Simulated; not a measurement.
Write a Python script for the DFT code, driven from Python that makes an active-space calculation of CH3AsS, SMILES C1S[AsH]1. Settings: SC-NEVPT2, def2-SVP basis, multiplicity 1.

```yaml
atoms:
  - { symbol: C, position_ang: [-0.1950, -0.0961, -0.5943] }
  - { symbol: S, position_ang: [0.4569, -1.5359, 0.1040] }
  - { symbol: As, position_ang: [-0.5191, 0.2339, 1.2715] }
  - { symbol: H, position_ang: [-1.1141, -0.2334, -1.1582] }
  - { symbol: H, position_ang: [0.5127, 0.6095, -1.0890] }
  - { symbol: H, position_ang: [0.9007, 0.9580, 1.4198] }
```

The script, `ch3ass.py`:
```python
"""Static correlation in CH3AsS: natural occupations of an active space."""

import warnings

import dft as az

warnings.simplefilter("ignore", az.DeckWarning)

geometry = (
    az.Crystal.molecule()
    .atom("C", (-0.195, -0.0961, -0.5943))
    .atom("S", (0.4569, -1.5359, 0.104))
    .atom("As", (-0.5191, 0.2339, 1.2715))
    .atom("H", (-1.1141, -0.2334, -1.1582))
    .atom("H", (0.5127, 0.6095, -1.089))
    .atom("H", (0.9007, 0.958, 1.4198))
)

job = (
    geometry.calculation()
    .basis(gaussian="def2-SVP")
    .correlation(active_electrons=2, active_orbitals=2)
)
for method in ["sc_nevpt2"]:
    r = (job if method is None else job.correlation(method)).run(threads=1, backend="cpu").report
    space = r["configurations"]
    state = space["states"][0]
    print(method or "casscf", f"total {r['free_energy_ev'] / 27.211386246:.6f} Ha, active-space state {state['energy']['hartree']:.6f} Ha, mean field {r['reference_energy_ev'] / 27.211386246:.6f} Ha")
    print("  determinants", state["n_determinants"], " natural occupations", [round(n, 3) for n in space["natural_occupations"]])
```

Output of `python ch3ass.py`:
```text
sc_nevpt2 total -2671.385888 Ha, active-space state -2670.897291 Ha, mean field -2670.878578 Ha
  determinants 4  natural occupations [1.929, 0.071]
```

Total energies depend on the basis set; only differences at equal settings carry meaning. The geometry is a force-field or estimated start, not a minimum of this method, and the basis set is short of its limit. The active space starts as a window about the frontier orbitals and is then optimised, not chosen by chemistry. Wall time of the script: 3.9 s on 1 thread of Arm Neoverse V2, on a shared host, peak memory 0.23 GiB.

(Lines on the test bed's own set-up are left out of the output.)
